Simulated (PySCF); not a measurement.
# C2N2Pb (Pb(NC)22+): the cost of one run

The runs use PySCF 2.14.0; PBE, Pb def2-SVP with ECP60, N def2-SVP, C def2-SVP; scalar-relativistic core potentials, no spin–orbit coupling.

### Step 1. The starting structure

5 atoms, charge 2, spin multiplicity 1.

Bond lengths: Pb1–N2 2.083 Å, Pb1–N4 2.083 Å, N2–C3 1.180 Å, N4–C5 1.180 Å. Angles: N2–Pb1–N4 180.0°, Pb1–N2–C3 180.0°, Pb1–N4–C5 180.0°.

As a file:

```
Pb    0.0000    0.0000    0.0000
N     0.0000    0.0000    2.0832
C     0.0000    0.0000    3.2632
N     0.0000    0.0000   -2.0832
C     0.0000    0.0000   -3.2632
```

Formal oxidation states: Pb +4.

### Step 2. SCF at the start, singlet

File run.py (the lines that set the calculation):

```python
mol = gto.M(atom='''
Pb     0.00000     0.00000     0.00000
N      0.00000     0.00000     2.08320
C      0.00000     0.00000     3.26320
N      0.00000     0.00000    -2.08320
C      0.00000     0.00000    -3.26320''',
    basis={'Pb': 'def2-SVP', 'N': 'def2-SVP', 'C': 'def2-SVP'},
    ecp={'Pb': 'def2-SVP'},
    charge=2, spin=0)
mf = dft.RKS(mol, xc='PBE')
mf.grids.atom_grid = (50, 194)
mf = mf.density_fit()  # fitting sets: Pb def2-universal-JKFIT, N def2-universal-JKFIT, C def2-universal-JKFIT
mf.conv_tol = 1e-08; mf.max_cycle = 55
mf.kernel(dm0)  # dm0: free metal ions and neutral atoms
```

On the command line:

```console
$ OMP_NUM_THREADS=2 python run.py
```

What time and memory should one allow on 2 threads of Arm Neoverse V2, shared host?

About 2 s, with a peak of 0.35 GiB.
